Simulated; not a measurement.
# SiHg4Se4: what a guessed cell relaxes into, part 3 of 3

Aim: relax a trial structure of SiHg4Se4 and see where it ends.

DFT PBE, scalar-relativistic, plane waves, PAW.

## Step 5: The same system, input altered

input.yaml reads:

```yaml
crystal:
  lattice:
    - [7.1776913384, 0.0, 0.0]
    - [-3.5888456692, 6.2160630396, 0.0]
    - [0.0, 0.0, 10.1951584094]
  atoms:
    - { symbol: Si, position: [0.0, 0.0, 0.5] }
    - { symbol: Hg, position: [0.5384919814, 0.4615080186, 0.5] }
    - { symbol: Hg, position: [0.5384919814, 0.0769839628, 0.5] }
    - { symbol: Hg, position: [0.9230160372, 0.4615080186, 0.5] }
    - { symbol: Hg, position: [0.3333333333, 0.6666666667, 0.0] }
    - { symbol: Se, position: [0.3333333333, 0.6666666667, 0.5] }
    - { symbol: Se, position: [0.3333333333, 0.6666666667, 0.7539761384] }
    - { symbol: Se, position: [0.3333333333, 0.6666666667, 0.2460238616] }
    - { symbol: Se, position: [0.0, 0.0, 0.0] }
basis:
  ecutwfc: 420
kpoints:
  mp_grid: { grid: [6, 6, 4] }
hamiltonian:
  xc: pbe
scf:
  occupations: { method: fixed }
  max_iter: 50
output:
  forces: true
  eigenvalues: true
  stress: true
```

Launch:

```
$ dft run input.yaml --threads 1 --pin off --max-ram 2560MiB --backend cpu --events-out ev --progress --plain --runs-dir out
```

What it wrote, shortened:

```text
Warning: RAYON_NUM_THREADS=1 ignored (pool sized by the plan → 1); use --threads N
[...]
Pseudopotentials: kind: paw
Pseudopotential: Si, paw, valence charge 4, recommended cutoff 420 eV (normal), Si.paw
Pseudopotential: Hg, paw, valence charge 20, recommended cutoff 420 eV (normal), Hg.paw
Pseudopotential: Se, paw, valence charge 16, recommended cutoff 420 eV (normal), Se.paw
Functional definition: PBE
[...]
Crystal: 9 atoms, lattice volume = 454.877 Å³
Basis set: ecut = 420 eV, 8801 PW (Γ), exchange–correlation on 96×96×144 points (8 copies of the dense FFT grid, shifted against one another)
[...]
WARN: a fill by count may have filled part of one level: at k-index 0 the highest filled band, 2.120020 eV, and the lowest empty band, 2.120020 eV, stand 4.441e-15 eV apart, within the solve's uncertainty, 3.162e-4 eV. If they are one level, whatever splits it, however little, can move [...]
  atom   2  Hg     0.00084638    -0.00048866    -0.00000000
  atom   3  Hg     0.00000000     0.00097731    -0.00000000
  atom   4  Hg    -0.00084638    -0.00048866    -0.00000000
  atom   5  Hg     0.00000000     0.00000000    -0.00000000
  atom   6  Se     0.00000000     0.00000000    -0.00000000
  atom   7  Se     0.00000000    -0.00000000    -0.00946320
  atom   8  Se     0.00000000     0.00000000     0.00946320
[...]
--- Stress (GPa, compression-positive) ---
        0.020267      -0.000000       0.000000
       -0.000000       0.020267      -0.000000
        0.000000      -0.000000      -0.047495
  P = ⅓ Tr σ = -0.0023 GPa (-0.023 kbar)
--- Band table (eV; the first three rows and the last of 21) ---
[...]
```

It took 89 s on 1 thread of Intel Xeon 6975P-C (Granite Rapids), shared host; peak memory 0.94 GiB.

## Step 6: A look at that input

The run converged and reported no error, with warnings (band overlap at count, metallic iterate, unresolved pair at count). Its log warns: «a fill by count may have filled part of one level: at k-index 0 the highest filled band, 2.120020 eV, and the lowest empty band, 2.120020 eV, stand 4.441e-15 eV apart ...»

Look at the input: scf.occupations.method is fixed; scf.occupations.width is missing. What could go wrong: fixed occupations where they can't hold. It still converged here, which does not make the setting sound.

The way back: set scf.occupations.method to gaussian and scf.occupations.width to 0.1.

```csv
run,ending,energy change,pressure (GPa),gap (eV),force (eV/Å),cycles,time
step 4,converged,0,0.0,0.00,0.00,-,5 min
altered,converged,+4.4 meV/atom (σ→0),0.0,0.00,0.01,17,89 s
```

Changing the smearing moves the energy by +4.4 meV/atom (σ→0 values).

## Step 7: Results

The summary covers parts 1 to 3. Changes of volume or cell count from the first structure of part 1.

```
                              quantity                                                                        value
symmetry at the end (tolerance 0.05 Å)                                                  space group P-6m2 (No. 187)
                     conventional cell  a = 7.178 Å, b = 7.178 Å, c = 10.195 Å, α = 90.00°, β = 90.00°, γ = 120.00°
                                volume                                                                50.54 Å³/atom
              energy over the elements                                                                +0.95 eV/atom
                       gap on the mesh                                                                 none (metal)
```

What this shows: The space group P-6m2 (No. 187) is kept, and the volume per atom grows by 56.1 % from the first guess. With a positive formation energy it can't be a ground state. No finished test with a distortion of lower symmetry is shown, so the end may be a saddle point. The runs treat Hg without spin-orbit coupling. Where forces pass 15 eV/Å atoms stand far too close, the PAW spheres overlap strongly and those numbers are rough.
